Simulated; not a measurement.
# Ti: candidate structures

Aim: relax 2 candidate structures of Ti by the same steps and rank them by energy.

Program: an electronic-structure code. Level of theory: DFT PBEsol, scalar-relativistic, plane waves, PAW. These are calculated values, not measurements.

## (1) The system as given

Symmetry: P6/mmm, No. 191, hexagonal system. The conventional cell has a = 2.775 Å, b = 2.775 Å, c = 2.593 Å, α = 90.00°, β = 90.00°, γ = 120.00°. Ti (site symmetry 6/mmm) is surrounded by 8 Ti at 2.59 to 2.78 Å.

As a file:

```
Ti
1.0
     2.77536    0.00000    0.00000
    -1.38768    2.40353    0.00000
     0.00000    0.00000    2.59322
Ti
1
Cartesian
  0.0000 0.0000 0.0000
```

This is candidate A: simple hexagonal type (P6/mmm, No. 191).

## (2) A first look at the start (candidate A)

File input.yaml:

```yaml
crystal:
  lattice:
    - [2.7753562304, 0.0, 0.0]
    - [-1.3876781152, 2.4035290001, 0.0]
    - [0.0, 0.0, 2.5932234778]
  atoms:
    - { symbol: Ti, position: [0.0, 0.0, 0.0] }
basis:
  ecutwfc: 420
kpoints:
  mp_grid: { grid: [9, 9, 8] }
hamiltonian:
  xc: pbesol
scf:
  occupations: { method: gaussian, width: 0.1 }
  lower_state_search: "off"
output:
  forces: true
  stress: true
  eigenvalues: true
```

Standard output, shortened:

```text
Warning: RAYON_NUM_THREADS=1 ignored (pool sized by the plan → 1); use --threads N
[...]
Pseudopotentials: kind: paw
Pseudopotential: Ti, paw, valence charge 12, recommended cutoff 420 eV (normal), Ti.paw
Functional definition: PBEsol
[...]
Crystal: 1 atoms, lattice volume = 17.298 Å³
Basis set: ecut = 420 eV, 333 PW (Γ), exchange–correlation on 40×40×36 points (8 copies of the dense FFT grid, shifted against one another)
Bands: 10, of which v1, the nominal top of the filled ones, is band 6 counted from 1 (5 counted from 0)
Symmetry: 24 space group operations
Space group: P6/mmm (ITA 191), of the structure as read, at distance tolerance 2.6e-5 Å
k-points: 60 of 648
[...]
SCF iter   6: F=-2473.500605 eV  HF=-2473.500605 eV  |F-HF|=2.63e-9  |Δ(HF+E_count)|=   2.86e-8  Δρ=6.74e-6  dr2=6.88e-9  ethr=8.33e-10  ⟨swp⟩=5.0  Hψ=2647  notcnv=0
[...]
SCF converged after 6 iterations
Free energy (F): -2473.500605 eV
[...]
E sigma→0 (E₀):  -2473.495175 eV
Entropy (-TS):   -0.010860 eV (-10.860 meV/atom)
Fermi energy:    12.991931 eV
[...]
--- Forces (eV/Å), atoms counted from 1 ---
  atom   1  Ti     0.00000000     0.00000000     0.00000000
[...]
--- Stress (GPa, compression-positive) ---
       -5.929622      -0.000000       0.000000
       -0.000000      -5.929622       0.000000
        0.000000       0.000000       4.298043
  P = ⅓ Tr σ = -2.5204 GPa (-25.204 kbar)
--- Band table (eV; the first three rows and the last of 60) ---
  k-point 0: bands = ["-43.2535", "-19.1318", "-19.1318", "-19.1258", "7.2180", "11.6927", "14.1272", "14.1272", "17.1137", "17.1137"]
[...]
```

Wall time 0.48 s (1 thread of an x86-64 CPU, shared host); peak memory 0.33 GiB.

From the probe: pressure -2.5 GPa, largest force 0.00 eV/Å, gap on this mesh none (metal). The gap decides the next run's mesh: 24×24×22 points.

## (3) Relaxing cell and atoms (candidate A)

input.yaml: that of step 2 with these lines changed.

```diff
@@ -10,3 +10,3 @@
 kpoints:
-  mp_grid: { grid: [9, 9, 8] }
+  mp_grid: { grid: [24, 24, 22] }
 hamiltonian:
@@ -15,3 +15,2 @@
   occupations: { method: gaussian, width: 0.1 }
-  lower_state_search: "off"
 output:
@@ -20 +19,6 @@
   eigenvalues: true
+relax:
+  adjacent_minimum: "off"
+  f_tol: 0.01
+  max_steps: 80
+  cell: { stress_tol: 0.05 }
```

Standard output:

```text
Warning: RAYON_NUM_THREADS=1 ignored (pool sized by the plan → 1); use --threads N
Engine: dft, x86_64-unknown-linux-gnu
Pseudopotentials: kind: paw
Pseudopotential: Ti, paw, valence charge 12, recommended cutoff 420 eV (normal), Ti.paw
Functional definition: PBEsol
  exchange = pbesol_x
  correlation = pbesol_c
Crystal: 1 atoms, lattice volume = 17.298 Å³
Basis set: ecut = 420 eV, 333 PW (Γ), exchange–correlation on 40×40×36 points (8 copies of the dense FFT grid, shifted against one another)
Bands: 10, of which v1, the nominal top of the filled ones, is band 6 counted from 1 (5 counted from 0)
Symmetry: 24 space group operations
Space group: P6/mmm (ITA 191), of the structure as read, at distance tolerance 2.6e-5 Å
k-points: 732 of 12672
Non-local potential: Ti, projectors of the file, l = 0: 3, l = 1: 2, l = 2: 3, l = 3: 1
PAW form: soft (Blöchl's): semilocal exchange-correlation on the pseudo side does not see the compensation charge
PAW frozen core: Ti, regenerated for the run's functional, and the local potential with it (the file was generated under x = pbe(κ = 0.804, μ = 0.2195149727645171), c = pbe(β = 0.06672455060314922))
PAW one-centre angular grid: Ti, 590 points (default); XC on 64 Gauss nodes
Initial density: superposition of atomic densities (neutral atoms: chi_scale 0, normalization atom), corrected by the library's trained network
Initial wavefunctions: pseudopotential atomic-orbital guess
Functional: x = pbesol(κ = 0.804, μ = 0.12345679012345678), c = pbesol(β = 0.046)
SCF iter   1: F=—  HF=-2473.518635 eV  |F-HF|=—  |Δ(HF+E_count)|=         —  Δρ=1.10e-2  dr2=1.23e-2  ethr=1.77e-3  ⟨swp⟩=4.5  Hψ=39615  notcnv=0
preconditioner: auto → none  [metal: Δε(μ)=0.001 eV  Ē_g=4.258 eV  σ=0.100 eV  W_gap=0.01  n_scr=2 (ndim 8)  ℏωp=17.9 eV  f_vac=0.000  D(μ)=1.68/eV (n_scr^D=20)  sad-step TF]
SCF iter   2: F=—  HF=-2473.513953 eV  |F-HF|=—  |Δ(HF+E_count)|=   4.68e-3  Δρ=3.83e-3  dr2=1.67e-3  ethr=1.02e-4  ⟨swp⟩=2.0  Hψ=14697  notcnv=0
SCF iter   3: F=—  HF=-2473.513494 eV  |F-HF|=—  |Δ(HF+E_count)|=   4.59e-4  Δρ=8.49e-4  dr2=7.30e-5  ethr=1.39e-5  ⟨swp⟩=1.9  Hψ=9972  notcnv=0
SCF iter   4: F=—  HF=-2473.513478 eV  |F-HF|=—  |Δ(HF+E_count)|=   1.58e-5  Δρ=2.87e-4  dr2=1.42e-5  ethr=6.09e-7  ⟨swp⟩=2.4  Hψ=11074  notcnv=0
SCF iter   5: F=—  HF=-2473.513476 eV  |F-HF|=—  |Δ(HF+E_count)|=   2.61e-6  Δρ=3.96e-5  dr2=1.23e-7  ethr=1.18e-7  ⟨swp⟩=2.9  Hψ=11239  notcnv=0
SCF iter   6: F=-2473.513476 eV  HF=-2473.513476 eV  |F-HF|=1.52e-9  |Δ(HF+E_count)|=   6.72e-8  Δρ=6.29e-6  dr2=5.27e-9  ethr=8.33e-10  ⟨swp⟩=4.5  Hψ=27731  notcnv=0
SCF 1 converged in 6 iterations: F = -2473.513476 eV  dr2 = 5.27e-9
relax step   1: F+E_penalty+E_count = -2473.51347585 eV  Δ(F+E_penalty+E_count) = +0.000e0 eV  max|allowed force component| = 0.000e0 eV/Å  Δτ_max = 0.0000 Å  P = -2.666 GPa  Ω = 17.298 Å³  (6 SCF iters, dr2 threshold 1.00e-7 eV, accepted)
Crystal: 1 atoms, lattice volume = 16.608 Å³
Basis set: ecut = 420 eV, 327 PW (Γ), exchange–correlation on 40×40×36 points (8 copies of the dense FFT grid, shifted against one another)
Initial density: handed on by an earlier stage of this run
Initial wavefunctions: those handed on with the density
iter 1 solved again at ethr=6.23e-5 eV; its pass at ethr=3.10e-3 eV (dr2=7.47e-3 eV) is discarded
SCF iter   1: F=—  HF=-2473.536994 eV  |F-HF|=—  |Δ(HF+E_count)|=         —  Δρ=6.44e-3  dr2=7.54e-3  ethr=6.23e-5  ⟨swp⟩=1.0  Hψ=54693  notcnv=0
preconditioner: auto → none  [metal: Δε(μ)=0.004 eV  Ē_g=4.427 eV  σ=0.100 eV  W_gap=0.02  n_scr=2 (ndim 8)  ℏωp=18.2 eV  f_vac=0.000  D(μ)=1.11/eV (n_scr^D=8)]
SCF iter   2: F=—  HF=-2473.534857 eV  |F-HF|=—  |Δ(HF+E_count)|=   2.14e-3  Δρ=1.79e-3  dr2=2.60e-4  ethr=6.23e-5  ⟨swp⟩=2.0  Hψ=8628  notcnv=0
SCF iter   3: F=—  HF=-2473.534843 eV  |F-HF|=—  |Δ(HF+E_count)|=   1.44e-5  Δρ=6.77e-4  dr2=3.08e-5  ethr=2.16e-6  ⟨swp⟩=2.8  Hψ=11417  notcnv=0
SCF iter   4: F=—  HF=-2473.534838 eV  |F-HF|=—  |Δ(HF+E_count)|=   4.59e-6  Δρ=2.38e-4  dr2=3.80e-6  ethr=2.57e-7  ⟨swp⟩=3.0  Hψ=11639  notcnv=0
SCF iter   5: F=-2473.534840 eV  HF=-2473.534840 eV  |F-HF|=6.66e-8  |Δ(HF+E_count)|=   1.63e-6  Δρ=3.05e-5  dr2=6.40e-8  ethr=8.33e-10  ⟨swp⟩=3.8  Hψ=36414  notcnv=0
SCF 2 converged in 5 iterations: F = -2473.534840 eV  dr2 = 6.40e-8
relax step   2: F+E_penalty+E_count = -2473.53483967 eV  Δ(F+E_penalty+E_count) = -2.136e-2 eV  max|allowed force component| = 0.000e0 eV/Å  Δτ_max = 0.0000 Å  P = +1.562 GPa  Ω = 16.608 Å³  energy of the carried Pulay correction = +4.423e-5 eV  (5 SCF iters, dr2 threshold 1.00e-7 eV, accepted)
Crystal: 1 atoms, lattice volume = 16.472 Å³
iter 1 solved again at ethr=1.91e-4 eV; its pass at ethr=3.10e-3 eV (dr2=2.30e-2 eV) is discarded
SCF iter   1: F=—  HF=-2473.545062 eV  |F-HF|=—  |Δ(HF+E_count)|=         —  Δρ=1.12e-2  dr2=2.32e-2  ethr=1.91e-4  ⟨swp⟩=1.0  Hψ=53828  notcnv=0
preconditioner: auto → none  [metal: Δε(μ)=0.013 eV  Ē_g=4.494 eV  σ=0.100 eV  W_gap=0.07  n_scr=2 (ndim 8)  ℏωp=18.3 eV  f_vac=0.000  D(μ)=0.63/eV (n_scr^D=2)]
SCF iter   2: F=—  HF=-2473.537465 eV  |F-HF|=—  |Δ(HF+E_count)|=   7.60e-3  Δρ=2.21e-3  dr2=4.75e-4  ethr=1.91e-4  ⟨swp⟩=1.8  Hψ=8431  notcnv=0
SCF iter   3: F=—  HF=-2473.537416 eV  |F-HF|=—  |Δ(HF+E_count)|=   4.89e-5  Δρ=8.19e-4  dr2=3.08e-5  ethr=3.95e-6  ⟨swp⟩=1.7  Hψ=8170  notcnv=0
SCF iter   4: F=—  HF=-2473.537444 eV  |F-HF|=—  |Δ(HF+E_count)|=   2.83e-5  Δρ=7.04e-5  dr2=3.02e-7  ethr=2.57e-7  ⟨swp⟩=2.1  Hψ=8850  notcnv=0
SCF iter   5: F=—  HF=-2473.537444 eV  |F-HF|=—  |Δ(HF+E_count)|=   2.92e-7  Δρ=3.76e-5  dr2=2.09e-7  ethr=8.33e-10  ⟨swp⟩=5.7  Hψ=35966  notcnv=0
SCF iter   6: F=-2473.537444 eV  HF=-2473.537444 eV  |F-HF|=2.38e-10  |Δ(HF+E_count)|=   7.78e-8  Δρ=1.49e-6  dr2=3.75e-10  ethr=8.33e-10  ⟨swp⟩=2.6  Hψ=27143  notcnv=0
SCF 3 converged in 6 iterations: F = -2473.537444 eV  dr2 = 3.75e-10
relax step   3: F+E_penalty+E_count = -2473.53744423 eV  Δ(F+E_penalty+E_count) = -2.605e-3 eV  max|allowed force component| = 0.000e0 eV/Å  Δτ_max = 0.0000 Å  P = +2.998 GPa  Ω = 16.472 Å³  energy of the carried Pulay correction = +4.651e-5 eV  (6 SCF iters, dr2 threshold 1.00e-7 eV, accepted)
Crystal: 1 atoms, lattice volume = 16.860 Å³
Basis set: ecut = 420 eV, 339 PW (Γ), exchange–correlation on 40×40×36 points (8 copies of the dense FFT grid, shifted against one another)
iter 1 solved again at ethr=3.96e-5 eV; its pass at ethr=3.10e-3 eV (dr2=4.75e-3 eV) is discarded
SCF iter   1: F=—  HF=-2473.546840 eV  |F-HF|=—  |Δ(HF+E_count)|=         —  Δρ=5.09e-3  dr2=4.84e-3  ethr=3.96e-5  ⟨swp⟩=1.7  Hψ=53307  notcnv=0
preconditioner: auto → none  [metal: Δε(μ)=0.018 eV  Ē_g=4.368 eV  σ=0.100 eV  W_gap=0.10  n_scr=2 (ndim 8)  ℏωp=18.1 eV  f_vac=0.000  D(μ)=0.78/eV (n_scr^D=8)]
SCF iter   2: F=—  HF=-2473.545291 eV  |F-HF|=—  |Δ(HF+E_count)|=   1.55e-3  Δρ=1.05e-3  dr2=1.24e-4  ethr=3.96e-5  ⟨swp⟩=1.8  Hψ=8496  notcnv=0
SCF iter   3: F=—  HF=-2473.545286 eV  |F-HF|=—  |Δ(HF+E_count)|=   5.72e-6  Δρ=3.83e-4  dr2=9.45e-6  ethr=1.03e-6  ⟨swp⟩=2.2  Hψ=9190  notcnv=0
SCF iter   4: F=—  HF=-2473.545301 eV  |F-HF|=—  |Δ(HF+E_count)|=   1.55e-5  Δρ=1.48e-4  dr2=2.41e-6  ethr=7.88e-8  ⟨swp⟩=2.5  Hψ=11126  notcnv=0
SCF iter   5: F=-2473.545301 eV  HF=-2473.545301 eV  |F-HF|=3.66e-8  |Δ(HF+E_count)|=   3.71e-8  Δρ=1.91e-5  dr2=2.38e-8  ethr=8.33e-10  ⟨swp⟩=3.9  Hψ=37806  notcnv=0
SCF 4 converged in 5 iterations: F = -2473.545301 eV  dr2 = 2.38e-8
relax step   4: F+E_penalty+E_count = -2473.54530126 eV  Δ(F+E_penalty+E_count) = -7.857e-3 eV  max|allowed force component| = 0.000e0 eV/Å  Δτ_max = 0.0000 Å  P = +0.173 GPa  Ω = 16.860 Å³  energy of the carried Pulay correction = +2.196e-5 eV  (5 SCF iters, dr2 threshold 1.00e-7 eV, accepted)
Crystal: 1 atoms, lattice volume = 16.888 Å³
iter 1 solved again at ethr=3.76e-7 eV; its pass at ethr=3.10e-3 eV (dr2=4.51e-5 eV) is discarded
SCF iter   1: F=—  HF=-2473.545412 eV  |F-HF|=—  |Δ(HF+E_count)|=         —  Δρ=5.52e-4  dr2=5.77e-5  ethr=3.76e-7  ⟨swp⟩=2.0  Hψ=49900  notcnv=0
preconditioner: auto → none  [metal: Δε(μ)=0.003 eV  Ē_g=4.365 eV  σ=0.100 eV  W_gap=0.02  n_scr=2 (ndim 8)  ℏωp=18.1 eV  f_vac=0.000  D(μ)=0.74/eV (n_scr^D=8)]
SCF iter   2: F=—  HF=-2473.545409 eV  |F-HF|=—  |Δ(HF+E_count)|=   3.22e-6  Δρ=1.08e-4  dr2=1.26e-6  ethr=3.76e-7  ⟨swp⟩=2.5  Hψ=10444  notcnv=0
SCF iter   3: F=-2473.545409 eV  HF=-2473.545409 eV  |F-HF|=3.15e-9  |Δ(HF+E_count)|=   2.46e-7  Δρ=3.88e-5  dr2=8.18e-8  ethr=8.33e-10  ⟨swp⟩=5.0  Hψ=34802  notcnv=0
SCF 5 converged in 3 iterations: F = -2473.545409 eV  dr2 = 8.18e-8
relax step   5: F+E_penalty+E_count = -2473.54540891 eV  Δ(F+E_penalty+E_count) = -1.076e-4 eV  max|allowed force component| = 0.000e0 eV/Å  Δτ_max = 0.0000 Å  P = +0.037 GPa  Ω = 16.888 Å³  energy of the carried Pulay correction = +1.958e-5 eV  (3 SCF iters, dr2 threshold 1.00e-7 eV, accepted)
Crystal: 1 atoms, lattice volume = 16.894 Å³
iter 1 solved again at ethr=1.33e-8 eV; its pass at ethr=3.10e-3 eV (dr2=1.59e-6 eV) is discarded
SCF iter   1: F=—  HF=-2473.545395 eV  |F-HF|=—  |Δ(HF+E_count)|=         —  Δρ=1.05e-4  dr2=1.99e-6  ethr=1.33e-8  ⟨swp⟩=2.1  Hψ=48842  notcnv=0
preconditioner: auto → none  [metal: Δε(μ)=0.005 eV  Ē_g=4.365 eV  σ=0.100 eV  W_gap=0.03  n_scr=2 (ndim 8)  ℏωp=18.1 eV  f_vac=0.000  D(μ)=0.74/eV (n_scr^D=8)]
SCF iter   2: F=—  HF=-2473.545411 eV  |F-HF|=—  |Δ(HF+E_count)|=   1.57e-5  Δρ=3.58e-5  dr2=9.18e-8  ethr=1.33e-8  ⟨swp⟩=1.9  Hψ=8364  notcnv=0
SCF iter   3: F=-2473.545411 eV  HF=-2473.545411 eV  |F-HF|=2.91e-9  |Δ(HF+E_count)|=  3.50e-10  Δρ=1.11e-5  dr2=5.99e-9  ethr=2.10e-10  ⟨swp⟩=4.0  Hψ=22947  notcnv=0
SCF 6 converged in 3 iterations: F = -2473.545411 eV  dr2 = 5.99e-9
relax step   6: F+E_penalty+E_count = -2473.54541076 eV  Δ(F+E_penalty+E_count) = -1.854e-6 eV  max|allowed force component| = 0.000e0 eV/Å  Δτ_max = 0.0000 Å  P = +0.007 GPa  Ω = 16.894 Å³  energy of the carried Pulay correction = +1.910e-5 eV  (3 SCF iters, dr2 threshold 2.52e-8 eV, accepted)
Basis set: ecut = 420 eV, 339 PW (Γ), exchange–correlation on 36×36×40 points (8 copies of the dense FFT grid, shifted against one another)
Initial wavefunctions: pseudopotential atomic-orbital guess (no wavefunctions were taken with the density)
iter 1 solved again at ethr=4.28e-8 eV; its pass at ethr=3.10e-3 eV (dr2=5.14e-6 eV) is discarded
SCF iter   1: F=—  HF=-2473.545389 eV  |F-HF|=—  |Δ(HF+E_count)|=         —  Δρ=1.03e-4  dr2=6.77e-8  ethr=4.28e-8  ⟨swp⟩=2.2  Hψ=56067  notcnv=0
SCF iter   2: F=—  HF=-2473.545390 eV  |F-HF|=—  |Δ(HF+E_count)|=   9.46e-7  Δρ=5.15e-5  dr2=1.95e-8  ethr=5.64e-10  ⟨swp⟩=2.7  Hψ=11790  notcnv=0
SCF iter   3: F=—  HF=-2473.545390 eV  |F-HF|=—  |Δ(HF+E_count)|=   7.97e-8  Δρ=8.18e-6  dr2=6.63e-9  ethr=1.62e-10  ⟨swp⟩=2.0  Hψ=8632  notcnv=0
SCF iter   4: F=—  HF=-2473.545390 eV  |F-HF|=—  |Δ(HF+E_count)|=   3.20e-9  Δρ=1.61e-6  dr2=4.45e-11  ethr=5.53e-11  ⟨swp⟩=2.7  Hψ=11509  notcnv=0
SCF iter   5: F=-2473.545390 eV  HF=-2473.545390 eV  |F-HF|=1.36e-12  |Δ(HF+E_count)|=  5.78e-11  Δρ=9.50e-8  dr2=8.57e-13  ethr=1.00e-12  ⟨swp⟩=4.9  Hψ=24693  notcnv=0
SCF 7 converged in 5 iterations: F = -2473.545390 eV  dr2 = 8.57e-13
relax step   7: F+E_penalty+E_count = -2473.54538983 eV  Δ(F+E_penalty+E_count) = +2.093e-5 eV  max|allowed force component| = 0.000e0 eV/Å  Δτ_max = 0.0000 Å  P = +0.019 GPa  Ω = 16.894 Å³  stress off target by 1.99e-2 GPa  SCF on the basis re-selected at this cell (its energy is not comparable with the rows above)  (5 SCF iters)
basis re-selected at this cell: Δ(F+E_penalty+E_count) = +2.093e-5 eV, ΔP = +0.012 GPa vs the last step (what re-selecting the basis moved, of the pressure what is left beyond the Pulay correction that the steps carried, after the strain that the cell walked since its last selection, with what the two solves' SCF thresholds leave and, on support functions, any second-order correction that the steps lacked; it is no measure of the basis error at this ecutwfc). The dense FFT grid was sized anew with the basis: this SCF ran on 18×18×20 points, the steps before it on 20×20×18, so part of this shift can come from that change (see relax.cell in the input reference). This SCF's stress stands 1.99e-2 GPa from its target on what of the cell is left free (relax.cell.stress_tol is 5.00e-2 GPa) and its largest allowed force component is 0.00e0 eV/Å (relax.f_tol is 1.00e-2 eV/Å): within both
SCF converged after 5 iterations
Free energy (F): -2473.545390 eV
Harris-Foulkes:  -2473.545390 eV  (|F-HF|=1.36e-12)
Internal energy: -2473.541682 eV  (E = F + TS)
E sigma→0 (E₀):  -2473.543536 eV
Entropy (-TS):   -0.003707 eV (-3.707 meV/atom)
Fermi energy:    13.399044 eV
--- Per-component energies (eV) ---
  E_band       = -152.035976
  E_kinetic    = 274.304134
  E_local      = -826.266036  (includes V_loc(G=0)·N_el)
  E_nonlocal   = 10.601293
  E_hartree    = 341.548779
  E_xc         = -96.951265
  E_vxc        = -121.854136  (∫ρ·V_xc dr)
  E_paw        = -1023.340320  (= ΣΔE_a)
  E_vpaw       = -171.918914  (= ΣTr[D̂ρ^β])
  E_aug_tail   = 0.000115  (compensation charges beyond the density's cutoff)
  E_ewald      = -1153.577767
  E_core_change = 0.139384  (= ΣΔE_core)
  E_smearing   = -0.003707  (= −TS)
  E_closure    = 0.000000  (closes the sum)
  Σ components = -2473.545390   (vs F -2473.545390, Δ=0.00e0)
--- Forces (eV/Å), atoms counted from 1 ---
  atom   1  Ti     0.00000000     0.00000000     0.00000000
  max |Σ_I F_I| component: 0.00e0 eV/Å
--- Stress (GPa, compression-positive) ---
        0.019946       0.000000       0.000000
       -0.000000       0.019946       0.000000
        0.000000       0.000000       0.017314
  P = ⅓ Tr σ = 0.0191 GPa (0.191 kbar)
--- Band table (eV; the first three rows and the last of 732) ---
  k-point 0: bands = ["-42.8373", "-18.8408", "-18.5860", "-18.5860", "7.5600", "12.0414", "14.5879", "14.5879", "17.5176", "17.5176"]
  k-point 1: bands = ["-42.8352", "-18.8565", "-18.5848", "-18.5848", "7.6113", "12.0708", "14.5956", "14.5956", "17.4858", "17.4858"]
  k-point 2: bands = ["-42.8292", "-18.9021", "-18.5814", "-18.5814", "7.7628", "12.1566", "14.6180", "14.6180", "17.3941", "17.3941"]
  k-point 731: bands = ["-42.5115", "-19.3496", "-19.2301", "-19.2301", "12.3066", "12.3066", "14.5343", "14.5343", "18.0217", "22.7790"]
--- Relaxed structure (6 steps of the walk, 6 accepted, 1 SCFs on fresh bases) ---
  F+E_penalty+E_count = -2473.54538983 eV   max|allowed force component| = 0.000e0 eV/Å   (the final SCF, on the basis selected at the relaxed cell)
  cell:  # Å, volume = 16.8942 Å³
    - [2.6891688346357157, -8.272418836939055e-34, 9.644876093555487e-34]
    - [-1.3445844173178578, 2.3288885258599237, 4.082065326827077e-19]
    - [9.011931099943827e-34, 4.40423545671792e-19, 2.697556721523541]
  atoms:
    - { symbol: Ti, position: [0.0, 0.0, 0.0] }
```

Wall time 28 s (1 thread of an x86-64 CPU, shared host); peak memory 0.51 GiB.

Step by step:

| step | E - E(step 1) (eV/cell) | largest force component (eV/Å) | pressure (GPa) | volume (Å³) |
| --- | --- | --- | --- | --- |
| 1 | 0.0000 | 0.0000 | -2.67 | 17.30 |
| 2 | -0.0214 | 0.0000 | 1.56 | 16.61 |
| 3 | -0.0240 | 0.0000 | 3.00 | 16.47 |
| 4 | -0.0318 | 0.0000 | 0.17 | 16.86 |
| 5 | -0.0319 | 0.0000 | 0.04 | 16.89 |
| 6 | -0.0319 | 0.0000 | 0.01 | 16.89 |
| 7 | -0.0319 | 0.0000 | 0.02 | 16.89 |

Step 1 is the start. Step 7 repeats the geometry before it on a plane-wave basis chosen anew for that cell, so its energy need not be comparable with the rows above.

|  | before | after | change |
| --- | --- | --- | --- |
| a (Å) | 2.775 | 2.689 | -3.1 % |
| b (Å) | 2.775 | 2.689 | -3.1 % |
| c (Å) | 2.593 | 2.698 | +4.0 % |
| volume (Å³/atom) | 17.30 | 16.89 | -2.3 % |
| shortest distance (Å) | 2.593 | 2.689 | +3.7 % |
| space group (0.01 Å) | P6/mmm | P6/mmm | same |

Forces and stress were held to the start's 24 operations: a distortion of lower symmetry was not tested.

## (4) Candidate B: graphite type (P6_3/mmc, No. 194)

Symmetry: P6_3/mmc, No. 194, hexagonal system. The conventional cell has a = 3.145 Å, b = 3.145 Å, c = 8.566 Å, α = 90.00°, β = 90.00°, γ = 120.00°. Ti (site symmetry -6m2) is surrounded by 3 Ti at 1.82 Å.

```xyz
4
Lattice="3.1452 0.0000 0.0000 -1.5726 2.7238 0.0000 0.0000 0.0000 8.5662" Properties=species:S:1:pos:R:3 pbc="T T T"
Ti    0.0000    0.0000    2.1416
Ti    0.0000    0.0000    6.4247
Ti    0.0000    1.8159    6.4247
Ti    1.5726    0.9079    2.1416
```

## (5) A first look at the start (candidate B)

File input.yaml:

```yaml
crystal:
  lattice:
    - [3.1452150183, 0.0, 0.0]
    - [-1.5726075091, 2.7238361062, 0.0]
    - [0.0, 0.0, 8.5662360253]
  atoms:
    - { symbol: Ti, position: [0.0, 0.0, 0.25] }
    - { symbol: Ti, position: [0.0, 0.0, 0.75] }
    - { symbol: Ti, position: [0.3333333333, 0.6666666667, 0.75] }
    - { symbol: Ti, position: [0.6666666667, 0.3333333333, 0.25] }
basis:
  ecutwfc: 420
kpoints:
  mp_grid: { grid: [6, 6, 2] }
hamiltonian:
  xc: pbesol
scf:
  occupations: { method: gaussian, width: 0.1 }
  lower_state_search: "off"
output:
  forces: true
  stress: true
  eigenvalues: true
```

Standard output, shortened:

```text
[...]
SCF converged after 9 iterations
Free energy (F): -9876.615635 eV
[...]
E sigma→0 (E₀):  -9876.594760 eV
Entropy (-TS):   -0.041749 eV (-10.437 meV/atom)
Fermi energy:    11.187451 eV
[...]
--- Forces (eV/Å), atoms counted from 1 ---
  atom   1  Ti    -0.00000000    -0.00000000     0.00000000
  atom   2  Ti     0.00000000     0.00000000     0.00000000
  atom   3  Ti     0.00000000    -0.00000000     0.00000000
  atom   4  Ti    -0.00000000     0.00000000     0.00000000
[...]
--- Stress (GPa, compression-positive) ---
       81.051482       0.000000       0.000000
        0.000000      81.051482       0.000000
        0.000000       0.000000     -12.478732
  P = ⅓ Tr σ = 49.8747 GPa (498.747 kbar)
--- Band table (eV; the first three rows and the last of 14) ---
[...]
```

Run time: 1.1 s. Hardware: 1 thread of an x86-64 CPU, shared host; peak memory 0.4 GiB.

The probe gives pressure 49.9 GPa, largest force 0.00 eV/Å, gap on this mesh none (metal). Stress or forces are large, so a loose relaxation on a coarse mesh comes first.

(Part 1 of 4 ends here.)
